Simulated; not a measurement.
# Mn3InC: the cost of one run

Program: an electronic-structure code. Level of theory: DFT r²SCAN, scalar-relativistic, plane waves, PAW (the target; the first runs use scalar-relativistic PBE). These are calculated values, not measurements.

## 1. The structure to begin with

It takes space group Pm-3m (No. 221, cubic). Conventional cell: a = 3.949 Å, b = 3.949 Å, c = 3.949 Å, α = 90.00°, β = 90.00°, γ = 90.00°. Mn (site symmetry 4/mmm) has 2 C at 1.97 Å as nearest neighbours. In (site symmetry m-3m) has 12 Mn at 2.79 Å as nearest neighbours. C (site symmetry m-3m) has 6 Mn at 1.97 Å as nearest neighbours.

As a file:

```xyz
5
Lattice="3.9487 0.0000 0.0000 0.0000 3.9487 0.0000 0.0000 0.0000 3.9487" Properties=species:S:1:pos:R:3 pbc="T T T"
Mn    1.9743    0.0000    0.0000
Mn    0.0000    0.0000    1.9743
Mn    0.0000    1.9743    0.0000
In    1.9743    1.9743    1.9743
C     0.0000    0.0000    0.0000
```

The moments start at Mn 3.50 μB.

## 2. The first run (PBE, 6×6×6 mesh)

File input.yaml:

```yaml
crystal:
  lattice:
    - [3.948665, 0.0, 0.0]
    - [0.0, 3.948665, 0.0]
    - [0.0, 0.0, 3.948665]
  atoms:
    - { symbol: Mn, position: [0.5, 0.0, 0.0], spin: 3.5 }
    - { symbol: Mn, position: [0.0, 0.0, 0.5], spin: 3.5 }
    - { symbol: Mn, position: [0.0, 0.5, 0.0], spin: 3.5 }
    - { symbol: In, position: [0.5, 0.5, 0.5] }
    - { symbol: C, position: [0.0, 0.0, 0.0] }
basis:
  ecutwfc: 420
  ecutrho_ratio: 4
kpoints:
  mp_grid: { grid: [6, 6, 6] }
hamiltonian:
  xc: pbe
scf:
  occupations: { method: gaussian, width: 0.05 }
output:
  forces: true
  stress: true
  eigenvalues: true
  populations: true
magnetization:
  spin_polarized: true
```

The run is started by

```bash
dft run input.yaml --threads 2 --pin off --max-ram 5120MiB --backend cpu --events-out ev --progress --plain --runs-dir out
```

Q: Estimate wall time and peak memory on 2 threads of Intel Xeon Platinum 8259CL at 2.50GHz (Skylake/Cascade Lake), shared host.

About 12 s, with a peak of 0.52 GiB.
